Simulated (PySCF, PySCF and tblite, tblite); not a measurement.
# C₅H₇NO₂: conformers and averaged spectra, part 2 of 3

PySCF and tblite. Atoms count from 0. Earlier steps stand in the parts before.

## (8) Shieldings, conformer 2: PBE0/pcSseg-1

What the job is given:

```
{"job": {"xc": "PBE0", "basis": "pcSseg-1", "kind": "nmr", "pop": false}, "charge": 0, "multiplicity": 1}
N      3.705449    -0.308620    -0.964153
C      2.632960    -0.199612    -0.550578
C      1.282096    -0.050403     0.015512
O      0.681799     1.051733    -0.576088
C     -0.610887     1.272116    -0.046143
C     -1.464424     0.025766    -0.213805
C     -0.712849    -1.164287     0.360011
O      0.586898    -1.232711    -0.193349
H      1.383634     0.129165     1.113390
H     -0.530892     1.543552     1.026896
H     -1.025865     2.136030    -0.582618
H     -1.648560    -0.145189    -1.285773
H     -2.438141     0.149574     0.285539
H     -1.203213    -2.118612     0.124938
H     -0.642421    -1.080515     1.464309
```

The log of the run:

```text
coarse grid: 13008 points
cycle   1  E = -399.2048883155  dE =  1.332e+00  |g| = 8.181e-01  |ddm| = 3.533e+00
cycle   2  E = -398.9691435056  dE =  2.357e-01  |g| = 1.374e+00  |ddm| = 1.609e+00
cycle   3  E = -399.3166849773  dE = -3.475e-01  |g| = 2.762e-01  |ddm| = 1.106e+00
cycle   4  E = -399.3310064518  dE = -1.432e-02  |g| = 9.050e-02  |ddm| = 2.270e-01
cycle   5  E = -399.3325961481  dE = -1.590e-03  |g| = 1.581e-02  |ddm| = 7.029e-02
cycle   6  E = -399.3326459308  dE = -4.978e-05  |g| = 4.806e-03  |ddm| = 1.546e-02
cycle   7  E = -399.3326511295  dE = -5.199e-06  |g| = 5.819e-04  |ddm| = 4.084e-03
final grid: 127056 points
cycle   8  E = -399.4018354432  dE = -3.343e-05  |g| = 1.332e-02  |ddm| = 3.231e-02
cycle   9  E = -399.4018034807  dE =  3.196e-05  |g| = 1.903e-02  |ddm| = 1.941e-02
cycle  10  E = -399.4018669963  dE = -6.352e-05  |g| = 1.444e-03  |ddm| = 1.226e-02
cycle  11  E = -399.4018673890  dE = -3.928e-07  |g| = 6.749e-04  |ddm| = 1.497e-03
cycle  12  E = -399.4018674785  dE = -8.951e-08  |g| = 1.828e-04  |ddm| = 5.657e-04
cycle  13  E = -399.4018674852  dE = -6.636e-09  |g| = 4.024e-05  |ddm| = 1.545e-04
cycle  14  E = -399.4018674855  dE = -3.413e-10  |g| = 8.220e-06  |ddm| = 4.047e-05
converged SCF energy = -399.4018674855

GIAO shielding tensors (ppm)
atom      isotropic    diamagn.    paramagn.     s11        s22        s33       span
  0 N      -42.684     338.910    -381.593   -207.882   -205.123    284.954    492.836
  1 C       65.404     258.987    -193.583    -50.886    -47.694    294.792    345.678
  2 C       94.837     240.160    -145.323     72.882     94.950    116.678     43.796
  3 O      249.142     396.539    -147.397    177.950    262.962    306.515    128.565
  4 C      116.485     244.219    -127.734     93.927    101.196    154.332     60.405
  5 C      157.261     249.219     -91.959    146.847    155.707    169.229     22.382
  6 C      116.530     244.196    -127.666     94.001    101.244    154.345     60.344
  7 O      249.384     396.514    -147.130    178.105    263.426    306.620    128.516
  8 H       26.537      28.011      -1.474     24.439     24.791     30.381      5.943
  9 H       27.785      29.196      -1.411     23.416     27.133     32.805      9.389
 10 H       27.205      28.104      -0.900     22.978     26.063     32.573      9.594
 11 H       29.186      29.514      -0.328     25.985     27.196     34.379      8.395
 12 H       30.446      28.995       1.451     26.987     27.054     37.298     10.311
 13 H       27.204      28.097      -0.892     22.978     26.063     32.572      9.595
 14 H       27.781      29.187      -1.405     23.408     27.129     32.808      9.400
```

Wall time 16 s (1 thread of Arm Neoverse V2, shared host); peak memory 0.99 GiB.

This run: HOMO -8.46 eV, LUMO 0.32 eV; dipole 5.97 D.

## (9) Single-point energy, conformer 2: PBE0/def2-TZVP

The job, as its differences from that of step 8:

```diff
@@ -1,2 +1,2 @@
-{"job": {"xc": "PBE0", "basis": "pcSseg-1", "kind": "nmr", "pop": false}, "charge": 0, "multiplicity": 1}
+{"job": {"xc": "PBE0", "basis": "def2-TZVP", "kind": "sp"}, "charge": 0, "multiplicity": 1}
 N      3.705449    -0.308620    -0.964153
```

The log of the run:

```text
coarse grid: 13008 points
cycle   1  E = -399.4777903198  dE =  1.319e+00  |g| = 8.376e-01  |ddm| = 3.012e+00
cycle   2  E = -399.2250235838  dE =  2.528e-01  |g| = 1.424e+00  |ddm| = 1.802e+00
cycle   3  E = -399.5938776774  dE = -3.689e-01  |g| = 2.724e-01  |ddm| = 1.240e+00
cycle   4  E = -399.6071148644  dE = -1.324e-02  |g| = 1.045e-01  |ddm| = 2.454e-01
cycle   5  E = -399.6092260336  dE = -2.111e-03  |g| = 1.917e-02  |ddm| = 9.196e-02
cycle   6  E = -399.6093001199  dE = -7.409e-05  |g| = 5.026e-03  |ddm| = 1.743e-02
cycle   7  E = -399.6093056550  dE = -5.535e-06  |g| = 7.394e-04  |ddm| = 4.095e-03
final grid: 127056 points
cycle   8  E = -399.5977133001  dE = -8.803e-05  |g| = 1.307e-02  |ddm| = 1.029e-01
cycle   9  E = -399.5976824848  dE =  3.082e-05  |g| = 1.865e-02  |ddm| = 1.876e-02
cycle  10  E = -399.5977429312  dE = -6.045e-05  |g| = 1.523e-03  |ddm| = 1.136e-02
cycle  11  E = -399.5977433173  dE = -3.860e-07  |g| = 8.201e-04  |ddm| = 1.891e-03
cycle  12  E = -399.5977434415  dE = -1.243e-07  |g| = 3.075e-04  |ddm| = 8.414e-04
cycle  13  E = -399.5977434606  dE = -1.912e-08  |g| = 5.766e-05  |ddm| = 2.964e-04
cycle  14  E = -399.5977434613  dE = -6.984e-10  |g| = 1.038e-05  |ddm| = 6.058e-05
converged SCF energy = -399.5977434613
```

Wall time 18 s (1 thread of Arm Neoverse V2, shared host); peak memory 1.1 GiB.

In short: HOMO -8.45 eV, LUMO 0.25 eV; dipole 5.88 D.

## (10) Shieldings, conformer 3: PBE0/pcSseg-1

What the job is given:

```
{"job": {"xc": "PBE0", "basis": "pcSseg-1", "kind": "nmr", "pop": false}, "charge": 0, "multiplicity": 1}
N      3.204062    -1.199699    -0.726402
C      2.354910    -0.443539    -0.517987
C      1.274639     0.530718    -0.201102
O      0.332872     0.428851    -1.222430
C     -0.966529     0.776033    -0.779969
C     -1.455060    -0.260774     0.230745
C     -0.237391    -0.733256     1.032248
O      0.738328     0.296898     1.055990
H      1.722992     1.543087    -0.155228
H     -0.959097     1.786888    -0.332427
H     -1.595737     0.811106    -1.678674
H     -1.917526    -1.118646    -0.281101
H     -2.219896     0.187568     0.883342
H      0.198165    -1.647599     0.590482
H     -0.479145    -0.949644     2.080602
```

The log of the run:

```text
coarse grid: 13008 points
cycle   1  E = -399.2021754590  dE =  1.292e+00  |g| = 8.132e-01  |ddm| = 3.561e+00
cycle   2  E = -398.9650097808  dE =  2.372e-01  |g| = 1.373e+00  |ddm| = 1.499e+00
cycle   3  E = -399.3106909182  dE = -3.457e-01  |g| = 2.818e-01  |ddm| = 1.039e+00
cycle   4  E = -399.3258033383  dE = -1.511e-02  |g| = 8.742e-02  |ddm| = 2.163e-01
cycle   5  E = -399.3272848188  dE = -1.481e-03  |g| = 1.486e-02  |ddm| = 6.537e-02
cycle   6  E = -399.3273276732  dE = -4.285e-05  |g| = 4.845e-03  |ddm| = 1.506e-02
cycle   7  E = -399.3273329429  dE = -5.270e-06  |g| = 6.599e-04  |ddm| = 4.166e-03
final grid: 127056 points
cycle   8  E = -399.3968712373  dE = -3.101e-05  |g| = 1.312e-02  |ddm| = 2.910e-02
cycle   9  E = -399.3968398986  dE =  3.134e-05  |g| = 1.878e-02  |ddm| = 1.952e-02
cycle  10  E = -399.3969021729  dE = -6.227e-05  |g| = 1.539e-03  |ddm| = 1.174e-02
cycle  11  E = -399.3969026342  dE = -4.613e-07  |g| = 6.185e-04  |ddm| = 1.374e-03
cycle  12  E = -399.3969027075  dE = -7.327e-08  |g| = 1.767e-04  |ddm| = 4.937e-04
cycle  13  E = -399.3969027137  dE = -6.186e-09  |g| = 3.522e-05  |ddm| = 1.386e-04
cycle  14  E = -399.3969027139  dE = -2.499e-10  |g| = 1.129e-05  |ddm| = 3.711e-05
converged SCF energy = -399.3969027139

GIAO shielding tensors (ppm)
atom      isotropic    diamagn.    paramagn.     s11        s22        s33       span
  0 N      -40.844     338.716    -379.560   -221.191   -192.757    291.416    512.606
  1 C       63.907     261.117    -197.210    -53.530    -47.435    292.686    346.216
  2 C       95.042     239.653    -144.611     76.830     92.737    115.558     38.728
  3 O      282.992     397.925    -114.933    250.677    274.874    323.424     72.747
  4 C      125.680     244.683    -119.003     98.813    112.207    166.020     67.207
  5 C      156.494     249.858     -93.364    138.067    164.730    166.684     28.617
  6 C      125.996     245.357    -119.361    100.175    111.363    166.450     66.275
  7 O      278.292     396.761    -118.469    241.485    283.389    310.002     68.516
  8 H       25.965      26.286      -0.321     23.108     23.642     31.145      8.037
  9 H       27.654      29.315      -1.662     23.225     26.385     33.351     10.126
 10 H       27.575      28.297      -0.722     23.344     26.263     33.117      9.774
 11 H       29.393      29.960      -0.567     25.786     27.059     35.335      9.548
 12 H       29.505      29.593      -0.088     25.586     27.055     35.874     10.288
 13 H       27.412      30.404      -2.992     23.370     27.044     31.823      8.453
 14 H       27.529      28.893      -1.364     23.335     26.280     32.970      9.635
```

Run time: 15 s. Hardware: 1 thread of Arm Neoverse V2, shared host; peak memory 1 GiB.

In short: HOMO -8.22 eV, LUMO 0.28 eV; dipole 4.67 D.

## (11) Single-point energy, conformer 3: PBE0/def2-TZVP

The job, as its differences from that of step 10:

```diff
@@ -1,2 +1,2 @@
-{"job": {"xc": "PBE0", "basis": "pcSseg-1", "kind": "nmr", "pop": false}, "charge": 0, "multiplicity": 1}
+{"job": {"xc": "PBE0", "basis": "def2-TZVP", "kind": "sp"}, "charge": 0, "multiplicity": 1}
 N      3.204062    -1.199699    -0.726402
```

The log of the run:

```text
coarse grid: 13008 points
cycle   1  E = -399.4740456489  dE =  1.279e+00  |g| = 8.331e-01  |ddm| = 3.050e+00
cycle   2  E = -399.2217270767  dE =  2.523e-01  |g| = 1.421e+00  |ddm| = 1.689e+00
cycle   3  E = -399.5866217837  dE = -3.649e-01  |g| = 2.811e-01  |ddm| = 1.170e+00
cycle   4  E = -399.6010628435  dE = -1.444e-02  |g| = 1.002e-01  |ddm| = 2.423e-01
cycle   5  E = -399.6029953944  dE = -1.933e-03  |g| = 1.813e-02  |ddm| = 8.921e-02
cycle   6  E = -399.6030603222  dE = -6.493e-05  |g| = 5.044e-03  |ddm| = 1.743e-02
cycle   7  E = -399.6030658911  dE = -5.569e-06  |g| = 7.639e-04  |ddm| = 4.092e-03
final grid: 127056 points
cycle   8  E = -399.5917971135  dE = -7.761e-05  |g| = 1.282e-02  |ddm| = 1.043e-01
cycle   9  E = -399.5917673412  dE =  2.977e-05  |g| = 1.831e-02  |ddm| = 1.893e-02
cycle  10  E = -399.5918257901  dE = -5.845e-05  |g| = 1.437e-03  |ddm| = 1.096e-02
cycle  11  E = -399.5918261056  dE = -3.156e-07  |g| = 8.260e-04  |ddm| = 1.611e-03
cycle  12  E = -399.5918262347  dE = -1.291e-07  |g| = 2.763e-04  |ddm| = 7.514e-04
cycle  13  E = -399.5918262499  dE = -1.518e-08  |g| = 5.045e-05  |ddm| = 2.646e-04
cycle  14  E = -399.5918262505  dE = -5.280e-10  |g| = 1.076e-05  |ddm| = 5.521e-05
converged SCF energy = -399.5918262505
```

Wall time 18 s (1 thread of Arm Neoverse V2, shared host); peak memory 1.1 GiB.

Key values: HOMO -8.20 eV, LUMO 0.21 eV; dipole 4.65 D.

## (12) Couplings, conformer 1: B3LYP/pcSseg-1+pcJ-1

What the job is given:

```
{"job": {"xc": "B3LYP", "basis": {"default": "pcSseg-1", "H": "pcJ-1"}, "nuclei": ["H", "F", "P", "Si", "B"], "kind": "j"}, "charge": 0, "multiplicity": 1}
N      2.836241     0.843535     0.836774
C      2.090262     0.313711     0.129066
C      1.130244    -0.375161    -0.793527
O      0.509933    -1.427989    -0.145135
C     -0.374882    -1.004708     0.879209
C     -1.388770    -0.021019     0.320666
C     -0.647339     1.090572    -0.401910
O      0.253881     0.540366    -1.348574
H      1.710826    -0.806788    -1.622317
H     -0.849466    -1.915047     1.268830
H      0.203358    -0.543074     1.704148
H     -2.014346     0.391088     1.127555
H     -2.048434    -0.542213    -0.391255
H     -0.090937     1.721901     0.318992
H     -1.324985     1.742814    -0.968550
```

The log of the run:

```text
coarse grid: 13008 points
cycle   1  E = -399.6418580442  dE =  1.250e+00  |g| = 9.003e-01  |ddm| = 3.281e+00
cycle   2  E = -399.2976497599  dE =  3.442e-01  |g| = 1.611e+00  |ddm| = 1.841e+00
cycle   3  E = -399.7688317830  dE = -4.712e-01  |g| = 3.216e-01  |ddm| = 1.289e+00
cycle   4  E = -399.7883090884  dE = -1.948e-02  |g| = 1.127e-01  |ddm| = 2.585e-01
cycle   5  E = -399.7907815825  dE = -2.472e-03  |g| = 2.217e-02  |ddm| = 9.263e-02
cycle   6  E = -399.7908825386  dE = -1.010e-04  |g| = 6.616e-03  |ddm| = 2.173e-02
cycle   7  E = -399.7908921681  dE = -9.630e-06  |g| = 1.043e-03  |ddm| = 5.705e-03
final grid: 127056 points
cycle   8  E = -399.8759866932  dE = -4.608e-05  |g| = 7.304e-03  |ddm| = 2.609e-02
cycle   9  E = -399.8759749264  dE =  1.177e-05  |g| = 1.080e-02  |ddm| = 1.165e-02
cycle  10  E = -399.8759971311  dE = -2.220e-05  |g| = 1.210e-03  |ddm| = 7.357e-03
cycle  11  E = -399.8759973831  dE = -2.519e-07  |g| = 5.840e-04  |ddm| = 1.230e-03
cycle  12  E = -399.8759974444  dE = -6.132e-08  |g| = 2.367e-04  |ddm| = 5.038e-04
cycle  13  E = -399.8759974554  dE = -1.099e-08  |g| = 3.389e-05  |ddm| = 1.683e-04
cycle  14  E = -399.8759974556  dE = -2.364e-10  |g| = 7.289e-06  |ddm| = 3.493e-05
converged SCF energy = -399.8759974556

Indirect spin-spin couplings (Hz)
  i      j    bonds     total        FC       PSO       DSO        SD
  8 H    9 H    4     -0.226     0.053     1.731    -2.010         -
  8 H   10 H    4     -1.287    -0.955     1.620    -1.953         -
  8 H   11 H    5      0.856     1.186     1.672    -2.002         -
  8 H   13 H    4     -1.287    -0.954     1.620    -1.952         -
  8 H   14 H    4     -0.229     0.050     1.730    -2.009         -
  9 H   10 H    2    -13.499   -13.423     1.653    -1.729         -
  9 H   11 H    3      1.568     1.672     0.443    -0.546         -
  9 H   12 H    3      5.648     5.664    -0.025     0.010         -
  9 H   13 H    4     -0.779    -0.528     1.331    -1.582         -
  9 H   14 H    4      1.761     2.009     1.549    -1.797         -
 10 H   11 H    3      2.838     2.806    -0.051     0.083         -
 10 H   12 H    3     13.606    13.990     2.174    -2.558         -
 10 H   14 H    4     -0.780    -0.529     1.331    -1.582         -
 11 H   12 H    2    -14.660   -14.659     1.973    -1.974         -
 11 H   13 H    3      2.839     2.807    -0.050     0.082         -
 11 H   14 H    3      1.566     1.670     0.444    -0.547         -
 12 H   13 H    3     13.610    13.994     2.174    -2.558         -
 12 H   14 H    3      5.651     5.666    -0.025     0.010         -
 13 H   14 H    2    -13.473   -13.397     1.655    -1.732         -
```

Wall time 21 s (1 thread of Arm Neoverse V2, shared host); peak memory 0.96 GiB.

In short: HOMO -8.15 eV, LUMO 0.06 eV; dipole 3.50 D.

[end of part 2 of 3]
